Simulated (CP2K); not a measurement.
# SiHCl2O2 (SMILES [O][Si](O)(Cl)Cl) at UBLYP-D3(BJ)/DZVP-MOLOPT-SR-GTH (core potential)

What is the vertical doublet–quartet gap of SiHCl2O2 at UBLYP-D3(BJ)/DZVP-MOLOPT-SR-GTH (core potential)? 

Program for the calculation: CP2K 2026.2.

2 further runs of the same task are left out: 2 that didn't finish.

### 1 The structure to begin with

The species is SiHCl2O2 (6 atoms), meant as a doublet with charge 0. As SMILES, `[O][Si](O)(Cl)Cl`. The shape is that of a PBE0-D4/def2-TZVP optimisation. This is one conformer, not always the lowest.

Bond lengths: O1–Si2 1.648 Å, Si2–O3 1.616 Å, Si2–Cl4 2.015 Å, Si2–Cl5 2.031 Å, O3–H6 0.960 Å. Angles: O1–Si2–O3 113.7°, O1–Si2–Cl4 113.2°, O1–Si2–Cl5 98.7°, O3–Si2–Cl4 105.7°, O3–Si2–Cl5 114.0°, Cl4–Si2–Cl5 111.7°, Si2–O3–H6 117.6°.

### 2 The energy at UBLYP-D3(BJ)/DZVP-MOLOPT-SR-GTH (core potential)

Contents of molecule.xyz:

```xyz
6

O     -1.226100     0.180900     1.211600
Si    -0.270900     0.041200    -0.123700
O      1.051900    -0.855800     0.114900
Cl    -1.218400    -0.789200    -1.696000
Cl     0.111400     2.012000    -0.434200
H      1.594100    -0.653200     0.881200
```

Contents of job.inp:

```
&GLOBAL
   PROJECT job
   RUN_TYPE ENERGY
   PRINT_LEVEL MEDIUM
&END GLOBAL

&FORCE_EVAL
   METHOD QUICKSTEP
   &DFT
      BASIS_SET_FILE_NAME BASIS_MOLOPT
      POTENTIAL_FILE_NAME GTH_POTENTIALS
      CHARGE 0
      MULTIPLICITY 2
      UNRESTRICTED_KOHN_SHAM T
      &QS
         METHOD GPW
         EPS_DEFAULT 1.0E-10
      &END QS
      &MGRID
         CUTOFF 400
         REL_CUTOFF 50
         NGRIDS 4
      &END MGRID
      # isolated system
      &POISSON
         PERIODIC NONE
         POISSON_SOLVER MULTIPOLE
      &END POISSON
      # SCF settings
      &SCF
         SCF_GUESS ATOMIC
         EPS_SCF 1.0E-06
         MAX_SCF 50
         &OT ON
            MINIMIZER DIIS
            PRECONDITIONER FULL_SINGLE_INVERSE
         &END OT
         &OUTER_SCF
            EPS_SCF 1.0E-06
            MAX_SCF 5
         &END OUTER_SCF
      &END SCF
      &XC
         &XC_FUNCTIONAL BLYP
         &END XC_FUNCTIONAL
         &VDW_POTENTIAL
            POTENTIAL_TYPE PAIR_POTENTIAL
            &PAIR_POTENTIAL
               TYPE DFTD3(BJ)
               PARAMETER_FILE_NAME dftd3.dat
               REFERENCE_FUNCTIONAL BLYP
               R_CUTOFF 15
            &END PAIR_POTENTIAL
         &END VDW_POTENTIAL
      &END XC
      # extra output
      &PRINT
         &MOMENTS
            PERIODIC F
            REFERENCE COM
            MAX_MOMENT 1
         &END MOMENTS
         &MO_CUBES
            NLUMO 1
            NHOMO -1
            WRITE_CUBE F
         &END MO_CUBES
         &HIRSHFELD OFF
         &END HIRSHFELD
      &END PRINT
   &END DFT
   &SUBSYS
      # vacuum box
      &CELL
         ABC [angstrom] 9.8 9.9 9.9
         PERIODIC NONE
      &END CELL
      &TOPOLOGY
         COORD_FILE_NAME molecule.xyz
         COORD_FILE_FORMAT XYZ
         &CENTER_COORDINATES
         &END CENTER_COORDINATES
      &END TOPOLOGY
      &KIND O
         BASIS_SET DZVP-MOLOPT-SR-GTH-q6
         POTENTIAL GTH-BLYP-q6
      &END KIND
      &KIND Si
         BASIS_SET DZVP-MOLOPT-SR-GTH-q4
         POTENTIAL GTH-BLYP-q4
      &END KIND
      &KIND Cl
         BASIS_SET DZVP-MOLOPT-SR-GTH-q7
         POTENTIAL GTH-BLYP-q7
      &END KIND
      &KIND H
         BASIS_SET DZVP-MOLOPT-SR-GTH-q1
         POTENTIAL GTH-BLYP-q1
      &END KIND
   &END SUBSYS
&END FORCE_EVAL
```

Run with:

```sh
$ OMP_NUM_THREADS=1 cp2k.psmp -i job.inp > job.out 2>&1
```

Log:

```text
CP2K| version string:                                       CP2K version 2026.2
[...]
 GLOBAL| Method name                                                        CP2K
[...]
 GLOBAL| Run type                                                         ENERGY
[...]
 DFT| Spin unrestricted (spin-polarized) Kohn-Sham calculation               UKS
 DFT| Multiplicity                                                             2
[...]
 DFT| Charge                                                                   0
[...]
 FUNCTIONAL| BECKE88:
 FUNCTIONAL| LYP:
[...]
 QS| Method:                                                                 GPW
[...]
 QS| Density cutoff [a.u.]:                                                200.0
[...]
 QS| Relative density cutoff [a.u.]:                                        25.0
[...]
                             - Atoms:                                          6
[...]
                             - Spherical basis functions:                     70
[...]
 Number of electrons:                                                         16
[...]
     1 OT DIIS     0.80E-01    1.5     0.07204583       -64.1515980878 -6.42E+01
[...]
    11 OT DIIS     0.80E-01    1.6     0.00000098       -66.5034211158 -6.12E-09
  *** SCF run converged in    11 steps ***
[...]
  Overlap energy of the core charge distribution:               0.00000004525867
  Self energy of the core charge distribution:               -162.53533857483944
  Core Hamiltonian energy:                                     42.16906875265165
  Hartree energy:                                              68.21708445681486
  Exchange-correlation energy:                                -14.33970774883550
  Dispersion energy:                                           -0.01452804689553
  Total energy:                                               -66.50342111584530
[...]
                     Mulliken Population Analysis
 #  Atom  Element  Kind  Atomic population (alpha,beta) Net charge  Spin moment
       1     O        1         3.559966     2.703996    -0.263963     0.855970
       2     Si       2         1.711285     1.754829     0.533887    -0.043544
       3     O        1         3.167452     3.143588    -0.311041     0.023864
       4     Cl       3         3.548903     3.531577    -0.080480     0.017327
       5     Cl       3         3.594614     3.447553    -0.042166     0.147061
       6     H        4         0.417780     0.418458     0.163762    -0.000678
 # Total charge and spin       16.000000    15.000000     0.000000     1.000000
[...]
  Dipole moment [Debye]
    X=  0.1780466E+01 Y=  0.3452601E+00 Z=  0.1586355E+00  Total=      1.8205574
[...]
 HOMO - LUMO gap [eV] :    1.025339
 ENERGY| Total FORCE_EVAL ( QS ) energy [hartree]            -66.503421115845299
[...]
```

Run time: 99 s. Hardware: 1 thread of Arm Neoverse V1, shared host; peak memory 0.96 GiB.

### 3 The quartet

molecule.xyz is that of step 2.

Contents of run.inp:

```
&GLOBAL
 PROJECT_NAME run
 RUN_TYPE ENERGY
 PRINT_LEVEL MEDIUM
&END GLOBAL

&FORCE_EVAL
 METHOD QUICKSTEP
 &DFT
  BASIS_SET_FILE_NAME BASIS_MOLOPT
  POTENTIAL_FILE_NAME GTH_POTENTIALS
  MULTIPLICITY 4
  SPIN_POLARIZED T
  &QS
   METHOD GPW
   EPS_DEFAULT 1.0E-10
  &END QS
  &MGRID
   CUTOFF 400
   REL_CUTOFF 50
   NGRIDS 4
  &END MGRID
  ! cluster boundary conditions
  &POISSON
   PERIODIC NONE
   POISSON_SOLVER MULTIPOLE
  &END POISSON
  ! SCF settings
  &SCF
   SCF_GUESS ATOMIC
   EPS_SCF 1.0E-06
   MAX_SCF 40
   &OT
    MINIMIZER DIIS
    PRECONDITIONER FULL_SINGLE_INVERSE
   &END OT
   &OUTER_SCF
    EPS_SCF 1.0E-06
    MAX_SCF 8
   &END OUTER_SCF
  &END SCF
  &XC
   &XC_FUNCTIONAL BLYP
   &END XC_FUNCTIONAL
   &VDW_POTENTIAL
    POTENTIAL_TYPE PAIR_POTENTIAL
    &PAIR_POTENTIAL
     TYPE DFTD3(BJ)
     PARAMETER_FILE_NAME dftd3.dat
     REFERENCE_FUNCTIONAL BLYP
     R_CUTOFF 15
    &END PAIR_POTENTIAL
   &END VDW_POTENTIAL
  &END XC
  ! extra output
  &PRINT
   &MOMENTS
    PERIODIC F
    REFERENCE COM
    MAX_MOMENT 1
   &END MOMENTS
   &MO_CUBES
    NLUMO 3
    NHOMO -1
    WRITE_CUBE F
   &END MO_CUBES
   &HIRSHFELD OFF
   &END HIRSHFELD
  &END PRINT
 &END DFT
 ! structure
 &SUBSYS
  &CELL
   ABC 9.8 9.9 9.9
   PERIODIC NONE
  &END CELL
  &TOPOLOGY
   COORD_FILE_NAME molecule.xyz
   COORD_FILE_FORMAT XYZ
   &CENTER_COORDINATES
   &END CENTER_COORDINATES
  &END TOPOLOGY
  &KIND O
   BASIS_SET DZVP-MOLOPT-SR-GTH-q6
   POTENTIAL GTH-BLYP-q6
  &END KIND
  &KIND Si
   BASIS_SET DZVP-MOLOPT-SR-GTH-q4
   POTENTIAL GTH-BLYP-q4
  &END KIND
  &KIND Cl
   BASIS_SET DZVP-MOLOPT-SR-GTH-q7
   POTENTIAL GTH-BLYP-q7
  &END KIND
  &KIND H
   BASIS_SET DZVP-MOLOPT-SR-GTH-q1
   POTENTIAL GTH-BLYP-q1
  &END KIND
 &END SUBSYS
&END FORCE_EVAL
```

Run with:

```sh
$ OMP_NUM_THREADS=1 cp2k.psmp run.inp > run.out
```

Log, shortened:

```text
CP2K| version string:                                       CP2K version 2026.2
[...]
 GLOBAL| Method name                                                        CP2K
[...]
 GLOBAL| Run type                                                         ENERGY
[...]
 DFT| Spin unrestricted (spin-polarized) Kohn-Sham calculation               UKS
 DFT| Multiplicity                                                             4
[...]
 DFT| Charge                                                                   0
[...]
 FUNCTIONAL| BECKE88:
 FUNCTIONAL| LYP:
[...]
 QS| Method:                                                                 GPW
[...]
 QS| Density cutoff [a.u.]:                                                200.0
[...]
 QS| Relative density cutoff [a.u.]:                                        25.0
[...]
                             - Atoms:                                          6
[...]
                             - Spherical basis functions:                     70
[...]
 Number of electrons:                                                         17
[...]
     1 OT DIIS     0.80E-01    1.6     0.07453595       -63.7430553138 -6.37E+01
[...]
     9 OT DIIS     0.80E-01    1.6     0.00000097       -66.2413988520 -1.49E-09
  *** SCF run converged in     9 steps ***
[...]
  Overlap energy of the core charge distribution:               0.00000004525867
  Self energy of the core charge distribution:               -162.53533857483944
  Core Hamiltonian energy:                                     42.57975324294792
  Hartree energy:                                              68.05780211782468
  Exchange-correlation energy:                                -14.32908763629020
  Dispersion energy:                                           -0.01452804689553
  Total energy:                                               -66.24139885199391
[...]
                     Mulliken Population Analysis
 #  Atom  Element  Kind  Atomic population (alpha,beta) Net charge  Spin moment
       1     O        1         3.649733     2.539929    -0.189663     1.109804
       2     Si       2         2.170907     1.583251     0.245842     0.587656
       3     O        1         3.208954     3.046400    -0.255354     0.162555
[...]
  Dipole moment [Debye]
    X=  0.1245640E+01 Y=  0.2156363E+00 Z=  0.8127029E+00  Total=      1.5028651
[...]
 HOMO - LUMO gap [eV] :    0.309752
 ENERGY| Total FORCE_EVAL ( QS ) energy [hartree]            -66.241398851993907
[...]
```

Run time: 2.5 min. Hardware: 1 thread of Arm Neoverse V1, shared host; peak memory 0.96 GiB.

### 4 Summary of results

Level: UBLYP-D3(BJ)/DZVP-MOLOPT-SR-GTH (core potential).

| quantity | value |
| --- | --- |
| doublet: total energy | -66.50342 Eh |
| doublet: dipole moment | 1.82 D |
| doublet: HOMO energy (highest over α and β) | -7.44 eV |
| doublet: LUMO energy (lowest over α and β) | -6.41 eV |
| doublet: dispersion energy | -38.14 kJ/mol |
| doublet: ⟨S²⟩ | 0.753 |
| quartet: total energy | -66.24140 Eh |
| quartet: dipole moment | 1.50 D |
| quartet: HOMO energy (highest over α and β) | -0.30 eV |
| quartet: dispersion energy | -38.14 kJ/mol |
| quartet: ⟨S²⟩ | 3.760 |
| vertical energy of the quartet above the doublet | 7.130 eV |

**Reading.** At this shape the quartet lies 7.13 eV (164 kcal/mol) above the doublet.
